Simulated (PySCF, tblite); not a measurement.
# C5H12BBrSi: geometry, infrared bands and NMR shifts

Wanted: the infrared bands and NMR shifts of C5H12BBrSi (`CB/C=C\C[SiH2]CBr`), by calculation.

Programs: tblite 0.8.0 and PySCF 2.14.0, with density-fitted response routines of our own. Each step states its level of theory. These are calculated values for one molecule in the gas phase, unless marked as measured. Atoms are numbered from 0 throughout.

### Step 1. The molecule as given

20 atoms, charge 0, multiplicity 1; geometry from: force field or distance geometry start.

Bonds of the start (Å): C0–B1 1.60, B1–C2 1.57, C2–C3 1.36, C3–C4 1.50, C4–Si5 1.88, Si5–C6 1.86, C6–Br7 1.94, C0–H8 1.11, C0–H9 1.11, C0–H10 1.10, B1–H11 1.17, C2–H12 1.08, C3–H13 1.09, C4–H14 1.12, C4–H15 1.12, Si5–H16 1.47, Si5–H17 1.47, C6–H18 1.11, C6–H19 1.10.

### Step 2. Optimising the geometry with GFN2-xTB

What the job is given:

```
{"job": {"kind": "relax", "xc": "GFN2-xTB", "basis": "xTB"}, "charge": 0, "multiplicity": 1}
C      3.875800     0.013000     0.450000
B      2.345200     0.292800     0.062400
C      1.314900    -0.894400     0.112000
C      0.001300    -0.755200    -0.200300
C     -0.631500     0.540100    -0.598300
Si    -2.473900     0.346100    -0.922700
C     -3.346800    -0.169300     0.642200
Br    -3.150100     1.208000     1.996000
H      4.298100    -0.742800    -0.240100
H      3.924000    -0.362500     1.497000
H      4.444200     0.956300     0.365800
H      2.018800     1.378000    -0.233800
H      1.670000    -1.868600     0.407800
H     -0.611100    -1.655900    -0.132000
H     -0.159200     0.915400    -1.538800
H     -0.494600     1.300000     0.206700
H     -3.020200     1.630800    -1.381700
H     -2.678900    -0.680600    -1.956300
H     -2.911800    -1.117500     1.027000
H     -4.419300    -0.323000     0.434200
```

Command:

```
> OMP_NUM_THREADS=1 python probes_run.py task.json out
```

The driver reads the jobs from task.json and runs them one after another.

Output:

```text
step      E/eV     max force
  0    -647.75587    1.500
  1    -647.86134    1.030
  2    -647.91105    0.595
  3    -647.93751    0.411
  4    -647.94964    0.199
  5    -647.95410    0.155
  6    -647.96013    0.201
  7    -647.96288    0.129
  8    -647.96452    0.087
  9    -647.96556    0.077
 10    -647.96660    0.087
 11    -647.96758    0.082
 12    -647.96846    0.070
 13    -647.96917    0.070
 14    -647.96979    0.068
 15    -647.97045    0.075
 16    -647.97124    0.082
 17    -647.97215    0.070
 18    -647.97311    0.068
 19    -647.97399    0.078
 20    -647.97464    0.066
 21    -647.97508    0.043
 22    -647.97537    0.035
 23    -647.97563    0.039
 24    -647.97585    0.043
 25    -647.97604    0.040
 26    -647.97619    0.027
 27    -647.97633    0.028
 28    -647.97651    0.033
 29    -647.97670    0.041
 30    -647.97688    0.033
 31    -647.97702    0.030
 32    -647.97716    0.029
 33    -647.97731    0.029
 34    -647.97746    0.029
 35    -647.97758    0.022
 36    -647.97768    0.024
 37    -647.97778    0.024
 38    -647.97791    0.028
 39    -647.97804    0.022
 40    -647.97814    0.023
 41    -647.97822    0.024
 42    -647.97831    0.022
 43    -647.97841    0.024
 44    -647.97847    0.017
 45    -647.97851    0.013
 46    -647.97853    0.012
 47    -647.97857    0.018
 48    -647.97860    0.017
 49    -647.97863    0.012
 50    -647.97865    0.010
 51    -647.97868    0.015
 52    -647.97870    0.017
 53    -647.97873    0.013
 54    -647.97876    0.013
 55    -647.97879    0.013
 56    -647.97882    0.018
 57    -647.97885    0.017
 58    -647.97888    0.014
 59    -647.97891    0.013
 60    -647.97894    0.013
 61    -647.97896    0.015
 62    -647.97899    0.015
 63    -647.97903    0.024
 64    -647.97907    0.024
 65    -647.97911    0.015
 66    -647.97914    0.013
 67    -647.97917    0.017
 68    -647.97922    0.031
 69    -647.97930    0.037
 70    -647.97939    0.027
 71    -647.97947    0.021
 72    -647.97954    0.021
 73    -647.97963    0.043
 74    -647.97979    0.061
 75    -647.98000    0.057
 76    -647.98020    0.035
 77    -647.98033    0.022
 78    -647.98043    0.032
 79    -647.98055    0.044
 80    -647.98071    0.040
 81    -647.98088    0.037
 82    -647.98104    0.032
 83    -647.98122    0.058
 84    -647.98143    0.091
 85    -647.98178    0.076
 86    -647.98238    0.048
 87    -647.98280    0.051
 88    -647.98287    0.115
 89    -647.98386    0.087
 90    -647.98506    0.084
 91    -647.98768    0.175
 92    -647.99022    0.119
 93    -647.99248    0.132
 94    -647.99031    0.278
 95    -647.99717    0.139
 96    -648.00004    0.131
 97    -648.01034    0.252
 98    -648.01621    0.140
 99    -648.02181    0.177
100    -648.02789    0.160
101    -648.03515    0.188
102    -648.03862    0.174
103    -648.04105    0.127
104    -648.04351    0.114
105    -648.04572    0.108
106    -648.04656    0.178
107    -648.04972    0.147
108    -648.05128    0.130
109    -648.05285    0.071
110    -648.05368    0.078
111    -648.05475    0.088
112    -648.05552    0.071
113    -648.05613    0.064
114    -648.05684    0.064
115    -648.05782    0.075
116    -648.05910    0.084
117    -648.06059    0.082
118    -648.06227    0.103
119    -648.06445    0.140
120    -648.06707    0.145
121    -648.06961    0.115
122    -648.07096    0.079
123    -648.07097    0.133
124    -648.07271    0.068
125    -648.07328    0.057
126    -648.07416    0.066
127    -648.07520    0.071
128    -648.07633    0.067
129    -648.07765    0.073
130    -648.07902    0.090
131    -648.08044    0.068
132    -648.08173    0.066
133    -648.08265    0.064
134    -648.08336    0.060
135    -648.08407    0.052
136    -648.08517    0.060
137    -648.08593    0.081
138    -648.08718    0.093
139    -648.08841    0.106
140    -648.08992    0.068
141    -648.09146    0.091
142    -648.09285    0.078
143    -648.09417    0.076
144    -648.09568    0.108
145    -648.09740    0.077
146    -648.09919    0.081
147    -648.10102    0.104
148    -648.10301    0.108
149    -648.10575    0.137
150    -648.10918    0.137
151    -648.11475    0.182
152    -648.11962    0.168
153    -648.12200    0.155
154    -648.12520    0.113
155    -648.12820    0.114
156    -648.13267    0.099
157    -648.13547    0.116
158    -648.13767    0.090
159    -648.13920    0.075
160    -648.14039    0.086
161    -648.14111    0.082
162    -648.14197    0.073
163    -648.14262    0.043
164    -648.14311    0.048
165    -648.14365    0.044
166    -648.14417    0.052
167    -648.14462    0.046
168    -648.14501    0.032
169    -648.14536    0.039
170    -648.14571    0.042
171    -648.14606    0.041
172    -648.14643    0.044
173    -648.14688    0.050
174    -648.14746    0.055
175    -648.14810    0.054
176    -648.14869    0.073
177    -648.14919    0.047
178    -648.14974    0.041
179    -648.15040    0.048
180    -648.15092    0.049
181    -648.15145    0.050
182    -648.15196    0.055
183    -648.15256    0.054
184    -648.15317    0.065
185    -648.15380    0.060
186    -648.15446    0.064
187    -648.15533    0.075
188    -648.15644    0.104
189    -648.15786    0.110
190    -648.15931    0.157
191    -648.16134    0.146
192    -648.16347    0.127
193    -648.16572    0.097
194    -648.16685    0.151
195    -648.16831    0.109
196    -648.16983    0.081
197    -648.17190    0.107
198    -648.16909    0.349
199    -648.17573    0.183
200    -648.17702    0.086
201    -648.17888    0.086
202    -648.17970    0.122
203    -648.18062    0.082
204    -648.18165    0.052
205    -648.18219    0.046
206    -648.18253    0.038
207    -648.18280    0.048
208    -648.18307    0.032
209    -648.18329    0.034
210    -648.18355    0.037
211    -648.18375    0.042
212    -648.18394    0.039
213    -648.18415    0.036
214    -648.18442    0.043
215    -648.18472    0.050
216    -648.18501    0.040
217    -648.18524    0.030
218    -648.18541    0.032
219    -648.18556    0.031
220    -648.18572    0.033
221    -648.18590    0.034
222    -648.18609    0.034
223    -648.18627    0.030
224    -648.18650    0.029
225    -648.18676    0.033
226    -648.18708    0.036
227    -648.18740    0.031
228    -648.18768    0.039
229    -648.18790    0.025
230    -648.18808    0.025
231    -648.18827    0.028
232    -648.18839    0.022
233    -648.18853    0.023
234    -648.18865    0.023
235    -648.18877    0.022
236    -648.18888    0.025
237    -648.18901    0.028
238    -648.18921    0.032
239    -648.18961    0.041
240    -648.19000    0.050
241    -648.19044    0.057
242    -648.19074    0.049
243    -648.19108    0.033
244    -648.19128    0.035
245    -648.19147    0.027
246    -648.19164    0.031
247    -648.19178    0.037
248    -648.19193    0.032
249    -648.19211    0.040
250    -648.19228    0.034
251    -648.19245    0.029
252    -648.19263    0.031
253    -648.19285    0.034
254    -648.19310    0.044
255    -648.19335    0.035
256    -648.19356    0.035
257    -648.19378    0.031
258    -648.19406    0.053
259    -648.19441    0.061
260    -648.19473    0.037
261    -648.19495    0.036
262    -648.19509    0.030
263    -648.19524    0.027
264    -648.19539    0.026
265    -648.19548    0.023
266    -648.19557    0.019
267    -648.19562    0.015
268    -648.19566    0.013
269    -648.19568    0.013
270    -648.19571    0.013
271    -648.19573    0.010
272    -648.19575    0.006
```

Hardware: 1 thread of Arm Neoverse V1, shared host.

Step by step: (not every step is listed)

```tsv
step	energy from step 0 (eV)	largest force (eV/Å)
0	0.0000	1.5005
1	-0.1055	1.0302
2	-0.1552	0.5951
3	-0.1816	0.4106
4	-0.1938	0.1988
5	-0.1982	0.1547
6	-0.2043	0.2006
7	-0.2070	0.1288
8	-0.2087	0.0870
33	-0.2214	0.0290
58	-0.2230	0.0139
83	-0.2254	0.0582
108	-0.2954	0.1303
133	-0.3268	0.0635
158	-0.3818	0.0898
183	-0.3967	0.0544
208	-0.4272	0.0322
233	-0.4327	0.0227
258	-0.4382	0.0530
267	-0.4398	0.0152
268	-0.4398	0.0134
269	-0.4398	0.0130
270	-0.4398	0.0132
271	-0.4399	0.0100
272	-0.4399	0.0065
```

Distances of close pairs at the start and the end, largest changes first:

```tsv
bond	before (Å)	after (Å)	change (Å)
Si5–C6	1.865	1.910	+0.046
B1–C2	1.573	1.544	-0.029
C0–B1	1.604	1.575	-0.029
C4–Si5	1.881	1.909	+0.028
C4–H14	1.117	1.090	-0.027
C4–H15	1.115	1.090	-0.025
C6–H18	1.112	1.087	-0.025
C0–H9	1.113	1.090	-0.023
```

The end geometry stands in the next job.

### Step 3. Harmonic vibrations with GFN2-xTB

What the job is given:

```
{"job": {"kind": "ir", "xc": "GFN2-xTB", "basis": "xTB"}, "charge": 0, "multiplicity": 1}
C      2.444238    -0.105436     1.527875
B      1.720491     0.373342     0.214039
C      1.241870    -0.657143    -0.830987
C      0.197758    -0.545709    -1.662844
C     -0.777408     0.574670    -1.663447
Si    -2.300326     0.114967    -0.608206
C     -1.697862    -0.182873     1.180182
Br    -1.253976     1.527015     2.002545
H      2.519661    -1.185429     1.639213
H      1.940134     0.289433     2.410131
H      3.454198     0.302610     1.567884
H      1.579179     1.526217     0.043252
H      1.806492    -1.583381    -0.903493
H     -0.035976    -1.345308    -2.359035
H     -1.104192     0.785987    -2.681520
H     -0.315169     1.473364    -1.255082
H     -3.276696     1.205650    -0.596927
H     -2.906268    -1.141671    -1.065638
H     -0.789708    -0.779419     1.221145
H     -2.451589    -0.636208     1.817876
```

Output:

```text
mode    cm-1     km/mol
  1      24.1      2.02
  2      41.2      0.81
  3      57.5      2.09
  4      94.8      2.98
  5     105.2      3.12
  6     129.1      0.45
  7     173.3      0.53
  8     187.4      1.67
  9     236.6      0.76
 10     293.8      0.43
 11     380.0      3.52
 12     470.0     25.58
 13     521.4      8.12
 14     535.3     46.46
 15     612.9     45.03
 16     638.8      9.03
 17     652.9     63.45
 18     667.6     31.31
 19     735.6     17.06
 20     738.3     74.92
 21     763.8    200.59
 22     786.9      4.42
 23     796.5    167.75
 24     824.8    165.05
 25     850.2    169.05
 26     956.4     24.70
 27     967.3      3.95
 28    1018.4     19.43
 29    1038.2     40.53
 30    1086.2     13.11
 31    1122.2     25.44
 32    1161.9    167.47
 33    1179.1      3.91
 34    1191.8     63.70
 35    1256.6      0.46
 36    1369.1     16.19
 37    1385.1     36.06
 38    1422.3     18.40
 39    1442.7     10.13
 40    1486.9      0.35
 41    1496.1      6.09
 42    1632.3    146.31
 43    2238.2    358.87
 44    2276.4    220.72
 45    2603.5    110.06
 46    2985.2     20.10
 47    2990.8     13.23
 48    2994.4     24.25
 49    2996.4     45.78
 50    3006.9      7.39
 51    3011.9      9.06
 52    3015.7    110.12
 53    3016.1      8.55
 54    3023.2     45.01
```

Which atoms move in the most intense modes:

```tsv
cm⁻¹	km/mol	atoms
764	200.6	H17 40 %, H16 32 %
796	167.8	C4 21 %, Si5 17 %, H15 12 %
825	165.1	H14 24 %, C4 21 %, H15 13 %, Si5 12 %
850	169.1	B1 22 %, H10 13 %, H11 12 %
1162	167.5	B1 49 %, H11 22 %
1632	146.3	C3 50 %, C2 44 %
2238	358.9	H17 96 %
2276	220.7	H16 96 %
```

### Step 4. Shielding tensors: PBE0/pcSseg-1

Settings changed since step 3:

```diff
@@ -1,2 +1,2 @@
-{"job": {"kind": "ir", "xc": "GFN2-xTB", "basis": "xTB"}, "charge": 0, "multiplicity": 1}
+{"job": {"kind": "nmr", "xc": "PBE0", "basis": "pcSseg-1"}, "charge": 0, "multiplicity": 1}
 C      2.444238    -0.105436     1.527875
```

Level: GIAO PBE0/pcSseg-1 NMR shielding, non-relativistic, gas phase.

Output:

```text
coarse grid: 74488 points
cycle   1  E = -3085.1507455312  dE = -6.680e-01  |g| = 8.202e-01  |ddm| = 3.982e+00
cycle   2  E = -3085.1400815424  dE =  1.066e-02  |g| = 6.179e-01  |ddm| = 9.436e-01
cycle   3  E = -3085.2097227159  dE = -6.964e-02  |g| = 1.962e-01  |ddm| = 6.838e-01
cycle   4  E = -3085.2186785719  dE = -8.956e-03  |g| = 7.426e-02  |ddm| = 2.158e-01
cycle   5  E = -3085.2200167316  dE = -1.338e-03  |g| = 1.274e-02  |ddm| = 6.656e-02
cycle   6  E = -3085.2200567750  dE = -4.004e-05  |g| = 2.521e-03  |ddm| = 1.388e-02
cycle   7  E = -3085.2200581173  dE = -1.342e-06  |g| = 1.139e-03  |ddm| = 3.460e-03
final grid: 156712 points
cycle   8  E = -3085.2199019164  dE =  4.643e-08  |g| = 1.627e-03  |ddm| = 3.671e-03
cycle   9  E = -3085.2199010670  dE =  8.495e-07  |g| = 2.418e-03  |ddm| = 3.467e-03
cycle  10  E = -3085.2199026074  dE = -1.540e-06  |g| = 1.439e-04  |ddm| = 2.144e-03
cycle  11  E = -3085.2199026123  dE = -4.853e-09  |g| = 1.725e-05  |ddm| = 1.252e-04
cycle  12  E = -3085.2199026123  dE = -2.092e-11  |g| = 1.489e-05  |ddm| = 3.086e-05
converged SCF energy = -3085.2199026123

GIAO shielding tensors (ppm)
atom      isotropic    diamagn.    paramagn.     s11        s22        s33       span
  0 C      172.354     252.444     -80.090    145.945    182.164    188.953     43.008
  1 B       27.681     193.225    -165.545    -46.923     -1.101    131.066    177.989
  2 C       40.304     258.729    -218.425    -73.102     41.378    152.636    225.738
  3 C       26.848     256.570    -229.722    -87.684     12.808    155.420    243.104
  4 C      166.456     254.180     -87.725    146.381    164.555    188.431     42.049
  5 Si     388.591     879.582    -490.990    353.044    391.234    421.496     68.452
  6 C      169.557     252.863     -83.307    148.717    154.366    205.587     56.871
  7 Br    2444.305    3124.485    -680.180   2063.201   2293.083   2976.631    913.430
  8 H       30.599      31.598      -0.999     27.473     29.539     34.783      7.310
  9 H       30.445      30.833      -0.388     26.361     29.588     35.386      9.025
 10 H       30.696      27.961       2.735     26.298     28.430     37.359     11.061
 11 H       23.953      31.671      -7.718     16.001     25.790     30.068     14.067
 12 H       24.868      32.289      -7.421     21.219     25.266     28.119      6.900
 13 H       24.806      31.603      -6.797     22.568     24.114     27.737      5.168
 14 H       29.920      29.402       0.519     25.348     27.202     37.211     11.862
 15 H       28.676      32.305      -3.629     25.986     27.735     32.307      6.321
 16 H       27.441      28.581      -1.139     23.224     26.144     32.956      9.732
 17 H       27.461      29.018      -1.557     23.632     24.938     33.813     10.180
 18 H       29.265      33.586      -4.320     24.704     26.732     36.360     11.657
 19 H       29.246      29.554      -0.309     21.605     27.379     38.753     17.148
```

It took 62 s on 1 thread of Arm Neoverse V1, shared host; peak memory 1.1 GiB.

The references, computed at this level on geometries of the same kind, shield at (ppm): ¹H TMS 31.72, ¹³C TMS 186.9, ²⁹Si TMS 349.2, ¹¹B BF3·OEt2 100.1, ⁷⁹Br HBr 2622. Their shielding less the atom's gives the shift. The references are single molecules in the gas phase. Atoms listed in one row are averaged.

```tsv
atoms	environment	σ (ppm)	δ (ppm)	δ scaled to CDCl3
C3	alkene CH	26.8	160.1	154.3
C2	alkene CH	40.3	146.6	141.2
C4	allylic sp3 CH2 bonded to Si	166.5	20.5	18.1
C6	sp3 CH2 bonded to Br and Si	169.6	17.4	0.2
C0	methyl carbon bonded to B	172.4	14.6	12.3
H11	hydrogen on a boron bonded to 2 C	23.95	7.76	–
H13	hydrogen on an alkene CH	24.81	6.91	6.62
H12	hydrogen on an alkene CH	24.87	6.85	6.56
H16, H17	hydrogen on a silicon bonded to 2 C	27.45	4.27	–
H18, H19	hydrogen on an sp3 CH2 bonded to Br and Si	29.26	2.46	2.43
H14, H15	hydrogen on an allylic sp3 CH2 bonded to Si	29.30	2.42	2.39
H8, H9, H10	hydrogen on a methyl carbon bonded to B	30.58	1.14	1.18
B1	boron bonded to 2 C, H	27.7	72.4	–
Si5	silicon bonded to 2 C, 2 H	388.6	-39.4	–
Br7	bromine bonded to C	2444	178	–
```

The scaled column applies a straight-line fit of computed shieldings to shifts measured in CDCl3, with any fitted terms for Cl, Br or S neighbours (root-mean-square error 0.16 ppm for H, 1.9 ppm for C).

Charges from the same density, by scheme (e):

```tsv
atoms	Mulliken	IAO	Hirshfeld	ESP fit
C0	-0.52	-0.57	-0.20	-0.62
B1	0.29	0.15	0.15	0.65
C2	-0.34	-0.31	-0.13	-0.63
C3	-0.14	-0.07	-0.01	0.13
C4	-0.49	-0.54	-0.15	-0.60
Si5	0.70	0.78	0.34	0.62
C6	-0.51	-0.58	-0.14	-0.70
Br7	-0.18	-0.05	-0.02	-0.06
```

Mayer bond orders: C0–B1 1.04, B1–C2 1.05, C2–C3 1.85, C3–C4 1.06, C4–Si5 0.89, Si5–C6 0.84, C6–Br7 0.99.

### Step 5. Summary of results

| quantity | value |
| --- | --- |
| strongest single infrared mode (GFN2-xTB) | 2238 cm⁻¹, 359 km/mol |
| zero-point energy (GFN2-xTB) | 95.3 kcal/mol |
| ¹³C shifts against TMS (PBE0/pcSseg-1) | 160.1, 146.6, 20.5, 17.4, 14.6 ppm |
| ¹H shifts against TMS (PBE0/pcSseg-1, means over atoms taken as alike) | 7.76, 6.91, 6.85, 4.27, 2.46, 2.42, 1.14 ppm |
| ¹¹B shifts against BF3·OEt2 (PBE0/pcSseg-1) | 72.4 ppm |
| ²⁹Si shifts against TMS (PBE0/pcSseg-1) | -39.4 ppm |
| ⁷⁹Br shifts against HBr (PBE0/pcSseg-1) | 178 ppm |

What this shows: The optimisation took 272 steps and gained 0.440 eV; among the close pairs (by a distance rule), Si5–C6 changed most, from 1.865 to 1.910 Å. No mode is imaginary among the 54: a minimum at this level. The strongest single mode, at 2238 cm⁻¹, moves mainly H17. Unscaled tight-binding wavenumbers are off by several per cent, some by more. Its intensities can rank the bands wrongly. C6 stands next to heavy halogen, whose spin-orbit shielding this run leaves out, so the computed shift lies too far downfield, most of all for carbon beside Br or I. At PBE0/pcSseg-1: The widest tensor belongs to Br7: span 913 ppm, with a paramagnetic part of -680 ppm. Spin-orbit coupling is left out, which matters for shieldings and couplings at and beside the heavy atoms.
